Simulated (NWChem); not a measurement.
**Correlation energy of oxalic acid (C$_{2}$H$_{2}$O$_{4}$)**

```xyz
8

O      1.0294    -1.4147    -0.0111
C      0.7587    -0.1163     0.0008
O      1.5725     0.7615     0.0116
C     -0.7587     0.1163     0.0008
O     -1.0294     1.4147    -0.0111
O     -1.5725    -0.7615     0.0116
H      1.9956    -1.4997    -0.0089
H     -1.9956     1.4997    -0.0089
```
Charge 0, spin multiplicity 1.

Program: NWChem. Structure: optimised with PBE0/def2-SVP, a minimum by its harmonic frequencies. It is one conformer; others weren't searched.

Basis set: def2-SVP. Each correlation energy counts from its own Hartree-Fock reference.

The correlated methods keep 6 core orbitals frozen. Coupled-cluster values serve here as a point of comparison, not as the truth.

**Question.** One of these methods gave a correlation energy of -979.0 mHa. Which?
A) CCSD
B) SCS-MP2
C) MP2
D) CR-CCSD[T]

**Answer.** C, MP2. The others give -942.0 (SCS-MP2), -992.3 (CCSD), -1016.4 (CR-CCSD[T]).
